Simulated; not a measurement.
# IrPdC4N4: what a guessed cell relaxes into, part 2 of 2

Aim: relax a trial structure of IrPdC4N4 and see where it ends.

DFT PBE, scalar-relativistic, plane waves, PAW.

### 4 Final relaxation

The end of the coarse run is made exact in the group found at a tolerance of 0.06 Å and reduced to its primitive cell.

Contents of input.yaml:

```yaml
crystal:
  lattice:
    - [5.9341602103, 0.0, 0.0]
    - [0.0, 5.9341602103, 0.0]
    - [0.0, 0.0, 5.9341602103]
  atoms:
    - { symbol: Pd, position: [0.0, 0.0, 0.0], spin: -0.15 }
    - { symbol: Ir, position: [0.5, 0.5, 0.5], spin: 0.6 }
    - { symbol: C, position: [0.1953427937, 0.1953427937, 0.1953427937] }
    - { symbol: C, position: [0.1953427937, 0.8046572063, 0.8046572063] }
    - { symbol: C, position: [0.8046572063, 0.1953427937, 0.8046572063] }
    - { symbol: C, position: [0.8046572063, 0.8046572063, 0.1953427937] }
    - { symbol: "N", position: [0.3111765837, 0.3111765837, 0.3111765837] }
    - { symbol: "N", position: [0.3111765837, 0.6888234163, 0.6888234163] }
    - { symbol: "N", position: [0.6888234163, 0.3111765837, 0.6888234163] }
    - { symbol: "N", position: [0.6888234163, 0.6888234163, 0.3111765837] }
basis:
  ecutwfc: 420
kpoints:
  mp_grid: { grid: [6, 6, 6] }
hamiltonian:
  xc: pbe
scf:
  occupations: { method: gaussian, width: 0.1 }
output:
  forces: true
  stress: true
  eigenvalues: true
  populations: true
  write_density: true
  write_potential: true
  elf: true
  volumetric_format: npy
magnetization:
  spin_polarized: true
relax:
  adjacent_minimum: "off"
  f_tol: 0.01
  max_steps: 80
  cell: { stress_tol: 0.05 }
```

Started as:

```
dft run input.yaml --threads 1 --pin off --max-ram 2560MiB --backend cpu --events-out ev --progress --plain --runs-dir out
```

The program printed:

```text
Warning: RAYON_NUM_THREADS=1 ignored (pool sized by the plan → 1); use --threads N
Engine: dft, x86_64-unknown-linux-gnu
Pseudopotentials: kind: paw
Pseudopotential: Pd, paw, valence charge 18, recommended cutoff 420 eV (normal), Pd.paw
Pseudopotential: Ir, paw, valence charge 17, recommended cutoff 420 eV (normal), Ir.paw
Pseudopotential: C, paw, valence charge 4, recommended cutoff 420 eV (normal), C.paw
Pseudopotential: N, paw, valence charge 5, recommended cutoff 420 eV (normal), N.paw
Functional definition: PBE
  parameter kappa = 0.804
  parameter beta = 0.06672455060314922
  exchange = pbe_x(kappa = kappa, mu = beta*pi^2/3)
  correlation = pbe_c(beta = beta)
Crystal: 10 atoms, lattice volume = 208.967 Å³
Basis set: ecut = 420 eV, 4067 PW (Γ), exchange–correlation on 80×80×80 points (8 copies of the dense FFT grid, shifted against one another)
Bands: 46, of which v1, the nominal top of the filled ones, is band 36 counted from 1 (35 counted from 0)
Symmetry: 24 space group operations
Space group: P-43m (ITA 215), of the structure as read, at distance tolerance 5.9e-5 Å
Magnetic group: BNS 215.70 (UNI 1572), of the structure as read, at distance tolerance 5.9e-5 Å
k-points: 20 of 216 (time reversal used)
Non-local potential: Pd, projectors of the file, l = 0: 2, l = 1: 2, l = 2: 2, l = 3: 1
Non-local potential: Ir, projectors of the file, l = 0: 3, l = 1: 2, l = 2: 2, l = 3: 1
Non-local potential: C, projectors of the file, l = 0: 2, l = 1: 2, l = 2: 1
Non-local potential: N, projectors of the file, l = 0: 2, l = 1: 2, l = 2: 1
PAW form: soft (Blöchl's): semilocal exchange-correlation on the pseudo side does not see the compensation charge
PAW one-centre angular grid: Pd, 590 points (default); XC on 64 Gauss nodes
PAW one-centre angular grid: Ir, 590 points (default); XC on 64 Gauss nodes
PAW one-centre angular grid: C, 110 points (default); XC on 64 Gauss nodes
PAW one-centre angular grid: N, 110 points (default); XC on 64 Gauss nodes
Initial density: superposition of atomic densities (chi_scale 0.1, normalization cell, long waves kept (reshape's long-wave potential 0.01 eV rms))
Starting moments: Σ|m| = 0.75 μB on 2 of 10 sites
Initial wavefunctions: pseudopotential atomic-orbital guess
Functional: x = pbe(κ = 0.804, μ = 0.2195149727645171), c = pbe(β = 0.06672455060314922)
SCF iter   1: F=—  HF=-21449.226065 eV  |F-HF|=—  |Δ(HF+E_count)|=         —  Δρ=8.59e-2 (↑8.26e-2 ↓8.59e-2)  dr2=1.01e2  dr2_m=1.90e-2  M=0.290 μB ∫|m|=0.590 μB  β_m=0.30  ethr=3.10e-3  ⟨swp⟩=5.7  Hψ=7037  notcnv=0  defer=25
Mixer restart at iter 1: flushing history
preconditioner: auto → none  [metal: Δε(μ)=0.021 eV  Ē_g=10.649 eV  σ=0.100 eV  W_gap=0.12  n_scr=32 (ndim 8)  ℏωp=19.1 eV  f_vac=0.263  D(μ)=9.89/eV (n_scr^D=80)  sad-step TF]
SCF iter   2: F=—  HF=-21441.148107 eV  |F-HF|=—  |Δ(HF+E_count)|=    8.08e0  Δρ=3.80e-2 (↑3.79e-2 ↓3.80e-2)  dr2=1.33e1  dr2_m=3.80e-2  M=0.922 μB ∫|m|=0.959 μB  β_m=0.28  ethr=3.10e-3  ⟨swp⟩=4.0  Hψ=4793  notcnv=0  defer=100
SCF iter   3: F=—  HF=-21439.211161 eV  |F-HF|=—  |Δ(HF+E_count)|=    1.94e0  Δρ=2.02e-2 (↑1.98e-2 ↓2.02e-2)  dr2=4.34e0  dr2_m=1.84e-2  M=0.754 μB ∫|m|=0.960 μB  β_m=0.29  ethr=3.10e-3  ⟨swp⟩=3.0  Hψ=4007  notcnv=0  defer=70
SCF iter   4: F=—  HF=-21439.153156 eV  |F-HF|=—  |Δ(HF+E_count)|=   5.80e-2  Δρ=1.36e-2 (↑1.13e-2 ↓1.36e-2)  dr2=8.21e-1  dr2_m=1.58e-2  M=0.941 μB ∫|m|=1.062 μB  β_m=0.28  ethr=3.10e-3  ⟨swp⟩=3.0  Hψ=3469  notcnv=0  defer=85
SCF iter   5: F=—  HF=-21439.049832 eV  |F-HF|=—  |Δ(HF+E_count)|=   1.03e-1  Δρ=7.81e-3 (↑6.24e-3 ↓7.81e-3)  dr2=2.50e-1  dr2_m=1.01e-2  M=0.961 μB ∫|m|=1.128 μB  β_m=0.30  ethr=1.16e-3  ⟨swp⟩=2.0  Hψ=2258  notcnv=0  defer=85
SCF iter   6: F=—  HF=-21439.046707 eV  |F-HF|=—  |Δ(HF+E_count)|=         —  Δρ=4.03e-3 (↑3.43e-3 ↓4.03e-3)  dr2=2.74e-2  dr2_m=1.41e-2  M=1.003 μB ∫|m|=1.307 μB  β_m=0.30  ethr=3.53e-4  ⟨swp⟩=2.4  Hψ=3136  notcnv=0  defer=77
Mixer restart at iter 6: flushing history
SCF iter   7: F=—  HF=-21439.047730 eV  |F-HF|=—  |Δ(HF+E_count)|=   1.02e-3  Δρ=3.50e-3 (↑2.03e-3 ↓3.50e-3)  dr2=1.42e-2  dr2_m=8.61e-3  M=1.002 μB ∫|m|=1.329 μB  β_m=0.40  ethr=3.86e-5  ⟨swp⟩=2.0  Hψ=2630  notcnv=0  defer=80
SCF iter   8: F=—  HF=-21439.053105 eV  |F-HF|=—  |Δ(HF+E_count)|=   5.37e-3  Δρ=2.43e-3 (↑2.43e-3 ↓1.95e-3)  dr2=1.95e-2  dr2_m=6.70e-3  M=1.004 μB ∫|m|=1.390 μB  β_m=0.44  ethr=2.00e-5  ⟨swp⟩=2.0  Hψ=2653  notcnv=0  defer=77
SCF iter   9: F=—  HF=-21439.057192 eV  |F-HF|=—  |Δ(HF+E_count)|=   4.09e-3  Δρ=1.37e-3 (↑1.23e-3 ↓1.37e-3)  dr2=1.43e-2  dr2_m=1.52e-3  M=1.002 μB ∫|m|=1.428 μB  β_m=0.36  ethr=2.00e-5  ⟨swp⟩=2.0  Hψ=2917  notcnv=0  defer=80
SCF iter  10: F=—  HF=-21439.055810 eV  |F-HF|=—  |Δ(HF+E_count)|=   1.38e-3  Δρ=6.79e-4 (↑6.79e-4 ↓5.30e-4)  dr2=1.63e-4  dr2_m=5.97e-4  M=1.003 μB ∫|m|=1.468 μB  β_m=0.63  ethr=2.00e-5  ⟨swp⟩=1.7  Hψ=2618  notcnv=0  defer=80
SCF iter  11: F=—  HF=-21439.056117 eV  |F-HF|=—  |Δ(HF+E_count)|=   3.06e-4  Δρ=2.86e-4 (↑2.86e-4 ↓2.33e-4)  dr2=5.07e-5  dr2_m=1.20e-4  M=1.003 μB ∫|m|=1.501 μB  β_m=0.66  ethr=2.30e-7  ⟨swp⟩=2.4  Hψ=3395  notcnv=0  defer=80
SCF iter  12: F=—  HF=-21439.056150 eV  |F-HF|=—  |Δ(HF+E_count)|=   3.30e-5  Δρ=1.06e-4 (↑9.92e-5 ↓1.06e-4)  dr2=7.89e-5  dr2_m=6.00e-6  M=1.002 μB ∫|m|=1.518 μB  β_m=0.52  ethr=7.14e-8  ⟨swp⟩=3.0  Hψ=3648  notcnv=0  defer=80
SCF iter  13: F=—  HF=-21439.056136 eV  |F-HF|=—  |Δ(HF+E_count)|=   1.42e-5  Δρ=3.21e-5 (↑3.21e-5 ↓2.46e-5)  dr2=3.32e-6  dr2_m=8.96e-7  M=1.002 μB ∫|m|=1.522 μB  β_m=0.70  ethr=7.14e-8  ⟨swp⟩=2.0  Hψ=2871  notcnv=0  defer=80
SCF iter  14: F=—  HF=-21439.056140 eV  |F-HF|=—  |Δ(HF+E_count)|=   4.08e-6  Δρ=1.07e-5 (↑1.07e-5 ↓8.68e-6)  dr2=1.40e-7  dr2_m=1.54e-7  M=1.002 μB ∫|m|=1.521 μB  β_m=0.74  ethr=4.68e-9  ⟨swp⟩=2.0  Hψ=2799  notcnv=0  defer=80
SCF iter  15: F=—  HF=-21439.056140 eV  |F-HF|=—  |Δ(HF+E_count)|=   9.96e-8  Δρ=2.73e-6 (↑2.73e-6 ↓2.01e-6)  dr2=1.44e-8  dr2_m=8.28e-9  M=1.002 μB ∫|m|=1.521 μB  β_m=0.73  ethr=1.97e-10  ⟨swp⟩=2.4  Hψ=3511  notcnv=0  defer=80
SCF iter  16: F=—  HF=-21439.056140 eV  |F-HF|=—  |Δ(HF+E_count)|=   1.14e-9  Δρ=1.39e-6 (↑1.39e-6 ↓1.16e-6)  dr2=1.65e-9  dr2_m=2.74e-9  M=1.002 μB ∫|m|=1.521 μB  β_m=0.84  ethr=2.03e-11  ⟨swp⟩=12.7  Hψ=11481  notcnv=0
SCF iter  17: F=-21439.056140 eV  HF=-21439.056140 eV  |F-HF|=4.31e-8  |Δ(HF+E_count)|=   5.37e-9  Δρ=1.84e-6 (↑1.84e-6 ↓1.29e-6)  dr2=4.52e-8  dr2_m=3.28e-10  M=1.002 μB ∫|m|=1.521 μB  ethr=2.33e-12  ⟨swp⟩=7.0  Hψ=9399  notcnv=0
SCF 1 converged in 17 iterations: F = -21439.056140 eV  dr2 = 4.52e-8
relax step   1: F+E_penalty+E_count = -21439.05613972 eV  Δ(F+E_penalty+E_count) = +0.000e0 eV  max|allowed force component| = 1.664e-2 eV/Å  Δτ_max = 0.0000 Å  P = +0.022 GPa  Ω = 208.967 Å³  (17 SCF iters, dr2 threshold 1.00e-7 eV, accepted)
[... 14 lines left out ...]
relax step   2: F+E_penalty+E_count = -21439.05602179 eV  Δ(F+E_penalty+E_count) = +1.179e-4 eV  max|allowed force component| = 6.193e-3 eV/Å  Δτ_max = 0.0004 Å  P = +0.015 GPa  Ω = 209.054 Å³  energy of the carried Pulay correction = -1.558e-4 eV  (7 SCF iters, dr2 threshold 1.73e-8 eV, accepted)
[... 10 lines left out ...]
relax step   3: F+E_penalty+E_count = -21439.05615582 eV  Δ(F+E_penalty+E_count) = -1.340e-4 eV  max|allowed force component| = 6.216e-3 eV/Å  Δτ_max = 0.0000 Å  P = +0.016 GPa  Ω = 209.054 Å³  stress off target by 1.60e-2 GPa  SCF on the basis re-selected at this cell (its energy is not comparable with the rows above)  (6 SCF iters)
basis re-selected at this cell: Δ(F+E_penalty+E_count) = -1.340e-4 eV, ΔP = +0.001 GPa vs the last step (what re-selecting the basis moved, of the pressure what is left beyond the Pulay correction that the steps carried, after the strain that the cell walked since its last selection, with what the two solves' SCF thresholds leave and, on support functions, any second-order correction that the steps lacked; it is no measure of the basis error at this ecutwfc). This SCF's stress stands 1.60e-2 GPa from its target on what of the cell is left free (relax.cell.stress_tol is 5.00e-2 GPa) and its largest allowed force component is 6.22e-3 eV/Å (relax.f_tol is 1.00e-2 eV/Å): within both
SCF converged after 6 iterations
Magnetization: 1.0024 μB (36.0012 up, 34.9988 down)
Absolute magnetization: 1.5265 μB (∫|ρ↑−ρ↓|, with the PAW one-centre terms)
Spin contamination: 0.1468 ħ² per cell (⟨S²⟩ above its minimum at these occupations)
Per-site moments (μB) at R_I (Å): [(-0.14068651895931572, 0.8285068630957216), (0.5481510199806235, 0.8006268541782615), (0.013537537762480088, 0.4910536051727823), (0.013537537762480076, 0.4910536051727826), (0.01353753776248006, 0.4910536051727826), (0.013537537762480078, 0.4910536051727826), (0.0076678853752476924, 0.4910536051727823), (0.007667885375247653, 0.4910536051727826), (0.007667885375247651, 0.4910536051727826), (0.007667885375247686, 0.4910536051727826)]
Free energy (F): -21439.056156 eV
Harris-Foulkes:  -21439.056156 eV  (|F-HF|=2.91e-11)
Internal energy: -21439.035327 eV  (E = F + TS)
E sigma→0 (E₀):  -21439.045742 eV
Entropy (-TS):   -0.020829 eV (-2.083 meV/atom)
Fermi energy:    2.120001 eV
--- Per-component energies (eV) ---
  E_band       = -1167.114897
  E_kinetic    = 1977.955627
  E_local      = -9186.622939  (includes V_loc(G=0)·N_el)
  E_nonlocal   = 588.652234
  E_hartree    = 3570.677187
  E_xc         = -850.257803
  E_vxc        = -1028.844653  (∫ρ·V_xc dr)
  E_paw        = -13876.815876  (= ΣΔE_a)
  E_vpaw       = -659.609836  (= ΣTr[D̂ρ^β])
  E_aug_tail   = 0.000672  (compensation charges beyond the density's cutoff)
  E_ewald      = -3662.624429
  E_smearing   = -0.020829  (= −TS)
  E_closure    = 0.000000  (closes the sum)
  Σ components = -21439.056156   (vs F -21439.056156, Δ=0.00e0)
--- Forces (eV/Å), atoms counted from 1 ---
  atom   1  Pd    -0.00000000     0.00000000     0.00000000
  atom   2  Ir     0.00000000     0.00000000     0.00000000
  atom   3  C      0.00621597     0.00621597     0.00621597
  atom   4  C      0.00621597    -0.00621597    -0.00621597
  atom   5  C     -0.00621597     0.00621597    -0.00621597
  atom   6  C     -0.00621597    -0.00621597     0.00621597
  atom   7  N     -0.00413227    -0.00413227    -0.00413227
  atom   8  N     -0.00413227     0.00413227     0.00413227
  atom   9  N      0.00413227    -0.00413227     0.00413227
  atom  10  N      0.00413227     0.00413227    -0.00413227
  max |Σ_I F_I| component: 1.61e-16 eV/Å
--- Stress (GPa, compression-positive) ---
        0.015966      -0.000000       0.000000
       -0.000000       0.015966       0.000000
        0.000000       0.000000       0.015966
  P = ⅓ Tr σ = 0.0160 GPa (0.160 kbar)
--- Band table (eV; the first three rows and the last of 40) ---
  k-point 0 ↑: bands = ["-91.2930", "-82.7444", "-48.4380", "-48.4380", "-48.4380", "-48.2467", "-48.2467", "-48.2467", "-15.9887", "-15.8253", "-15.8253", "-15.8253", "-7.4468", "-6.8488", "-6.8488", "-6.8488", "-3.9929", "-3.6708", "-3.6708", "-3.6708", "-3.4598", "-3.4598", "-2.3198", "-2.3198", "-2.3198", "-1.7713", "-1.7713", "-1.7713", "-1.1119", "-1.1119", "0.9604", "0.9604", "1.3660", "1.3660", "1.3660", "1.9742", "1.9742", "1.9742", "6.7793", "6.7793", "6.7793", "6.8524", "6.8524", "6.8524", "6.9208", "7.2497"]
[... 3 lines left out ...]
--- Relaxed structure (2 steps of the walk, 2 accepted, 1 SCFs on fresh bases) ---
  F+E_penalty+E_count = -21439.05615582 eV   max|allowed force component| = 6.216e-3 eV/Å   (the final SCF, on the basis selected at the relaxed cell)
  cell:  # Å, volume = 209.0542 Å³
    - [5.934985315622169, 7.222237291452133e-35, 3.7716128077583367e-34]
    - [6.419766481290786e-35, 5.934985315622169, 7.703719777548943e-34]
    - [3.7716128077583367e-34, 7.703719777548943e-34, 5.934985315622169]
  atoms:
    - { symbol: Pd, position: [-1.1419077574400474e-21, 1.827052411904259e-21, 9.135262059521202e-22] }
    - { symbol: Ir, position: [0.5, 0.5, 0.5] }
    - { symbol: C, position: [0.19538529787537784, 0.19538529787537784, 0.19538529787537784] }
    - { symbol: C, position: [0.19538529787537784, 0.8046147021246224, 0.8046147021246224] }
    - { symbol: C, position: [0.8046147021246224, 0.19538529787537784, 0.8046147021246224] }
    - { symbol: C, position: [0.8046147021246224, 0.8046147021246224, 0.19538529787537784] }
    - { symbol: N, position: [0.31118959497071425, 0.31118959497071425, 0.31118959497071425] }
    - { symbol: N, position: [0.31118959497071425, 0.6888104050292859, 0.6888104050292859] }
    - { symbol: N, position: [0.6888104050292859, 0.31118959497071425, 0.6888104050292859] }
    - { symbol: N, position: [0.6888104050292859, 0.6888104050292859, 0.31118959497071425] }
--- Löwdin populations: 10 sites ---
  site symbol       q [e]    m [muB]
     0     Pd     16.6853    -0.1709
     1     Ir     15.7316     0.8617
     2      C      4.1952     0.0202
     3      C      4.1952     0.0202
     4      C      4.1952     0.0202
     5      C      4.1952     0.0202
     6      N      5.2732     0.0428
     7      N      5.2732     0.0428
     8      N      5.2732     0.0428
     9      N      5.2732     0.0428
  spilling = 0.009990 (of n_electrons = 71.000000)
```

It took 68 s on 1 thread of Intel Xeon 6975P-C (Granite Rapids), shared host; peak memory 0.67 GiB.

Step by step:

| step | energy from step 1 (eV/cell) | largest force component (eV/Å) | pressure (GPa) | volume (Å³) |
| --- | --- | --- | --- | --- |
| 1 | 0.0000 | 0.0166 | 0.02 | 208.97 |
| 2 | 0.0001 | 0.0062 | 0.01 | 209.05 |
| 3 | 0.0000 | 0.0062 | 0.02 | 209.05 |

Step 1 is the start. Step 3 repeats the geometry before it on a plane-wave basis chosen anew for that cell, so its energy need not be comparable with the rows above.

|  | before | after | change |
| --- | --- | --- | --- |
| a (Å) | 5.934 | 5.935 | 0.0 % |
| b (Å) | 5.934 | 5.935 | 0.0 % |
| c (Å) | 5.934 | 5.935 | 0.0 % |
| volume (Å³/atom) | 20.90 | 20.91 | 0.0 % |
| shortest distance (Å) | 1.191 | 1.190 | 0.0 % |
| space group (0.01 Å) | P-43m | P-43m | same |

The run keeps the 24 symmetry operations of the start, so it could not have lowered the symmetry.

By site:

| atom | moment in the atom's sphere (μB) | Löwdin electrons |
| --- | --- | --- |
| Pd1 | -0.14 | 16.69 |
| Ir2 | 0.55 | 15.73 |
| C3 | 0.01 | 4.20 |
| C4 | 0.01 | 4.20 |
| C5 | 0.01 | 4.20 |
| C6 | 0.01 | 4.20 |
| N7 | 0.01 | 5.27 |
| N8 | 0.01 | 5.27 |
| N9 | 0.01 | 5.27 |
| N10 | 0.01 | 5.27 |

The Löwdin counts miss 0.71 of the 71 electrons, which the atomic orbitals do not span, so they are no charges.

Density in a lattice plane of the grid's cell (edges 5.93 and 5.93 Å, at 0.195 of the third edge), which holds C.

Ten even steps from ' ' (0.01 e/Å³) to '@' (2.03 e/Å³):
```
......                            ....::::::....
..                              ..::--++++==--..
..                            ..::==**##%%##==::
                              ::--**%%%%%%##==::
                            ..--++%%@@@@##++--..
                            ..--++####**==::..  
                            ..::======--::..    
                              ..::::....        
                                                
                                                
                                                
          ....::::..                            
      ..::--======::..                          
    ..::==**####++--..                          
  ..--++##@@@@%%++--..                          
  ::==##%%%%%%**--::                            
..::==##%%##**==::..                            
....--==++++--::..                              
......::::::....                            ....
..........                              ........
```
Columns run along the first of these edges and rows up along the second, over one cell in 24 and 20 even steps from the bottom left corner. Atoms in the plane (fractional): C at (0.20, 0.20), C at (0.80, 0.80).

ELF in the same plane.

Ten even steps from '0' (0.00) to '9' (0.87):
```
222233321000001357899742
222222100000012467899984
432221000000124677546997
632110000000246787401799
632100000001357899744788
421000000001367899987776
210000000001257888887654
000000000000136788775431
000000011000113566653210
000012333210001233321000
001235666531100011000000
013457788763100000000000
245678888875210000000001
467778999876310000000012
688744799875310000000123
699710478764200000001123
479964577642100000012223
248999876421000000122222
224789875310000012333222
222356653100000135665322
```
Columns run along the first of these edges and rows up along the second, over one cell in 24 and 20 even steps from the bottom left corner. Atoms in the plane (fractional): C at (0.20, 0.20), C at (0.80, 0.80).

Both are smooth fields of the valence electrons: close to the nuclei they are not physical.

Spin density (up less down) in a lattice plane of the grid's cell (edges 5.93 and 5.93 Å, at 0.195 of the third edge), which holds C.

Ten even steps from ' ' (-0.01 e/Å³) to '@' (0.04 e/Å³):
```
....  ........::::::::::::::::::::::::..........
....  ........::::::::::::::::::------::    ....
............::::::::::::::::::::==**%%++    ....
..........::::::::::::::::::::::==##@@@@++::....
::......::::::::::::::::::::::::--++##@@@@++--::
::::::::::::::::::::::::::::::::::--++****==--::
::::::::::::::::::::::::::::::::::::::------::::
::::::::::::::::::::::::::::::::::::::::::::::::
::::::::::::::::::::::::::::::::::::::::::::::::
::::::::::::::::::::::::::::::::::::::::::::::::
::::::::::::::::::::::::::::::::::::::::::::::::
::::::::::::::::::::::::::::::::::::::::::::::::
::::::------::::::::::::::::::::::::::::::::::::
::::--==****++--::::::::::::::::::::::::::::::::
::::--++@@@@##++--::::::::::::::::::::::::......
......::++@@@@##==::::::::::::::::::::::........
......    ++%%**==::::::::::::::::::::..........
......    ::------::::::::::::::::::........  ..
............::::::::::::::::::::::::........  ..
::..........::::::::::::::::::::::::::..........
```
Columns run along the first of these edges and rows up along the second, over one cell in 24 and 20 even steps from the bottom left corner. Atoms in the plane (fractional): C at (0.20, 0.20), C at (0.80, 0.80).

Outside the cores ELF peaks at 0.90 in the shell around C, 0.5 Å from C; 0.85 between the atoms, 0.7 Å from N; 0.84 in the shell around N, 0.6 Å from N.

### 5 Results

What follows sums up all 2 parts. Changes of volume or cell count from the first structure of part 1.

| quantity | value |
| --- | --- |
| symmetry at the end (tolerance 0.05 Å) | space group P-43m (No. 215) |
| conventional cell | a = 5.935 Å, b = 5.935 Å, c = 5.935 Å, α = 90.00°, β = 90.00°, γ = 90.00° |
| volume | 20.91 Å³/atom |
| energy over the elements (uncorrected; H, N, O, F and Cl as molecules) | +0.89 eV/atom |
| gap on the mesh | none (metal) |
| total moment | 1.00 μB/cell |

The space group P-43m (No. 215) is kept, and the volume per atom grows by 1.4 % from the first guess. With a positive formation energy it can't be a ground state. No finished test with a distortion of lower symmetry is shown, so the end may be a saddle point. The runs treat Ir without spin-orbit coupling. Other magnetic orders were not searched.
